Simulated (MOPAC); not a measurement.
# CH4GeS (SMILES S=[CH][GeH3]) at PM7- (COSMO ethanol)

Aim: the energy change on altering one bond length of CH4GeS at PM7- (COSMO ethanol), from 2 runs. 

Program for the calculation: MOPAC 23.2.5.

5 further runs of the same task are left out: 2 that didn't finish, 3 set aside as unsound or not needed.

## Step 1: Starting point

CH4GeS: 7 atoms, total charge 0, spin state singlet. As SMILES, `S=[CH][GeH3]`. The shape is that of a PBE0-D4/def2-TZVP optimisation.

Bond lengths: S1–C2 1.607 Å, C2–Ge3 1.963 Å, C2–H4 1.094 Å, Ge3–H5 1.539 Å, Ge3–H6 1.539 Å, Ge3–H7 1.530 Å. Angles: S1–C2–Ge3 124.3°, S1–C2–H4 119.0°, Ge3–C2–H4 116.6°, C2–Ge3–H5 108.7°, C2–Ge3–H6 108.7°, C2–Ge3–H7 108.6°, H5–Ge3–H6 108.4°, H5–Ge3–H7 111.2°, H6–Ge3–H7 111.2°.

## Step 2: Energy and forces at PM7- (COSMO ethanol)

Input file mol.mop:

```
PM7- GRADIENTS RELSCF=0.1 PRECISE DISP 1SCF EPS=24.9 AUX(PRECISION=6) THREADS=1
CH4GeS
S=[CH][GeH3]
S     0.000000  0    0.000000  0    0.000000  0   0   0   0
C     1.606550  1    0.000000  0    0.000000  0   1   0   0
Ge    1.962540  1  124.326420  1    0.000000  0   2   1   0
H     1.094188  1  119.038150  1 -179.998020  1   2   1   3
H     1.538828  1  108.686780  1  -58.805260  1   3   2   4
H     1.538815  1  108.400230  1 -117.970100  1   3   5   2
H     1.530441  1  111.183710  1  122.495630  1   3   6   5
```

Launch:

```bash
mopac mol.mop
```

mol.out:

```text
MOPAC v23.2.5
PM7- CALCULATION RESULTS
[...]
           Empirical Formula: C H4 S Ge  =     7 atoms
      MOLECULAR POINT GROUP   :   Cs
[...]
     SCF FIELD WAS ACHIEVED
[...]
                              SUM =         49.78265 KCAL/MOL = FINAL HEAT OF FORMATION
          VAN DER WAALS AREA      =        118.58 SQUARE ANGSTROMS
          TOTAL ENERGY            =       -439.77397 EV
          ELECTRONIC ENERGY       =       -341.07692 EV
          CORE-CORE REPULSION     =        -98.69705 EV
          DIELECTRIC ENERGY       =         -0.24605 EV
          COSMO AREA              =        118.58 SQUARE ANGSTROMS
          COSMO VOLUME            =        108.11 CUBIC ANGSTROMS
          GRADIENT NORM           =         39.27955          =       14.84628 PER ATOM
          IONIZATION POTENTIAL    =          8.974161 EV
          HOMO LUMO ENERGIES (EV) =         -8.974 -1.563
          NO. OF FILLED LEVELS    =          9
[...]
                             CARTESIAN COORDINATES
   1    S        0.000000000     0.000000000     0.000000000
   2    C        1.606550000     0.000000000     0.000000000
   3   Ge        2.713239879     1.620740807     0.000000000
   4    H        2.137659962    -0.956644964    -0.000033059
   5    H        3.614821109     1.602122186     1.246914691
   6    H        3.611603490     1.604396894    -1.249250697
   7    H        1.791490288     2.842469751     0.002394358
           Empirical Formula: C H4 S Ge  =     7 atoms
      MOLECULAR POINT GROUP   :   Cs
[...]
              NET ATOMIC CHARGES AND DIPOLE CONTRIBUTIONS
  ATOM NO.   TYPE          CHARGE      No. of ELECS.   s-Pop       p-Pop       d-Pop
    1          S          -0.226741        6.2267     1.92464     4.17293     0.12917
    2          C          -0.173381        4.1734     1.17874     2.99464
    3         Ge          -0.130078        4.1301     1.00104     3.12904
    4          H           0.188552        0.8114     0.81145
    5          H           0.119271        0.8807     0.88073
    6          H           0.119273        0.8807     0.88073
    7          H           0.103104        0.8969     0.89690
 DIPOLE           X         Y         Z       TOTAL
 POINT-CHG.     3.930     1.366    -0.000     4.161
 HYBRID        -0.214    -0.474    -0.001     0.520
 SUM            3.716     0.892    -0.001     3.821
[...]
 * JOB ENDED NORMALLY *
[...]
```

It took 0.04 s on 1 thread of Arm Neoverse N1, shared host.

## Step 3: The distorted shape, same level

Input file calc.mop:

```
1SCF RELSCF=0.1 PRECISE DISP GRADIENTS EPS=24.9 PM7- AUX(PRECISION=9) THREADS=1
CH4GeS

S     0.000000  0    0.000000  0    0.000000  0   0   0   0
C     1.606550  1    0.000000  0    0.000000  0   1   0   0
Ge    1.962540  1  124.326420  1    0.000000  0   2   1   0
H     1.094188  1  119.038150  1 -179.998020  1   2   1   3
H     1.924000  1  108.686770  1  -58.805260  1   3   2   4
H     1.538815  1  108.400230  1 -117.970100  1   3   5   2
H     1.530441  1  111.183710  1  122.495640  1   3   6   5
```

Launch:

```bash
mopac calc.mop
```

calc.out:

```text
MOPAC v23.2.5
PM7- CALCULATION RESULTS
[...]
           Empirical Formula: C H4 S Ge  =     7 atoms
      MOLECULAR POINT GROUP   :   C1
[...]
     SCF FIELD WAS ACHIEVED
[...]
                              SUM =         68.64009 KCAL/MOL = FINAL HEAT OF FORMATION
          VAN DER WAALS AREA      =        119.72 SQUARE ANGSTROMS
          TOTAL ENERGY            =       -438.95624 EV
          ELECTRONIC ENERGY       =       -336.22724 EV
          CORE-CORE REPULSION     =       -102.72900 EV
          DIELECTRIC ENERGY       =         -0.34215 EV
          COSMO AREA              =        119.72 SQUARE ANGSTROMS
          COSMO VOLUME            =        108.97 CUBIC ANGSTROMS
          GRADIENT NORM           =         89.32257          =       33.76076 PER ATOM
          IONIZATION POTENTIAL    =          8.978363 EV
          HOMO LUMO ENERGIES (EV) =         -8.978 -1.566
          NO. OF FILLED LEVELS    =          9
[...]
                             CARTESIAN COORDINATES
   1    S        0.000000000     0.000000000     0.000000000
   2    C        1.606550000     0.000000000     0.000000000
   3   Ge        2.713239879     1.620740807     0.000000000
   4    H        2.137659962    -0.956644964    -0.000033059
   5    H        3.840488721     1.597461610     1.559020246
   6    H        3.611603593     1.604396967    -1.249250624
   7    H        1.791490225     2.842469703     0.002394308
           Empirical Formula: C H4 S Ge  =     7 atoms
      MOLECULAR POINT GROUP   :   C1
[...]
              NET ATOMIC CHARGES AND DIPOLE CONTRIBUTIONS
  ATOM NO.   TYPE          CHARGE      No. of ELECS.   s-Pop       p-Pop       d-Pop
    1          S          -0.239412        6.2394     1.92458     4.18712     0.12771
    2          C          -0.179639        4.1796     1.17996     2.99968
    3         Ge          -0.214118        4.2141     1.00696     3.20716
    4          H           0.186913        0.8131     0.81309
    5          H           0.259969        0.7400     0.74003
    6          H           0.100519        0.8995     0.89948
    7          H           0.085768        0.9142     0.91423
 DIPOLE           X         Y         Z       TOTAL
 POINT-CHG.     5.020     1.415     1.345     5.386
 HYBRID        -0.360    -0.526    -0.176     0.661
 SUM            4.659     0.889     1.168     4.885
[...]
 * JOB ENDED NORMALLY *
[...]
```

It took 0.04 s on 1 thread of Arm Neoverse N1, shared host.

## Step 4: Outcome

At PM7- (COSMO ethanol):

| quantity | value |
| --- | --- |
| first shape: total energy | -16.16140 Eh |
| first shape: dipole moment | 3.82 D |
| first shape: HOMO energy | -8.97 eV |
| first shape: LUMO energy | -1.56 eV |
| first shape: HOMO–LUMO gap | 7.41 eV |
| first shape: heat of formation | 49.8 kcal/mol |
| distorted shape: total energy | -16.13134 Eh |
| distorted shape: dipole moment | 4.89 D |
| distorted shape: HOMO energy | -8.98 eV |
| distorted shape: LUMO energy | -1.57 eV |
| distorted shape: HOMO–LUMO gap | 7.41 eV |
| distorted shape: heat of formation | 68.6 kcal/mol |
| energy change with the Ge3–H5 bond stretched from 1.539 to 1.924 Å | 0.818 eV |

What this shows: With the Ge3–H5 bond stretched from 1.539 to 1.924 Å the energy rises by 0.82 eV (78.9 kJ/mol). The first shape isn't relaxed at this level, so the change isn't measured from a minimum.
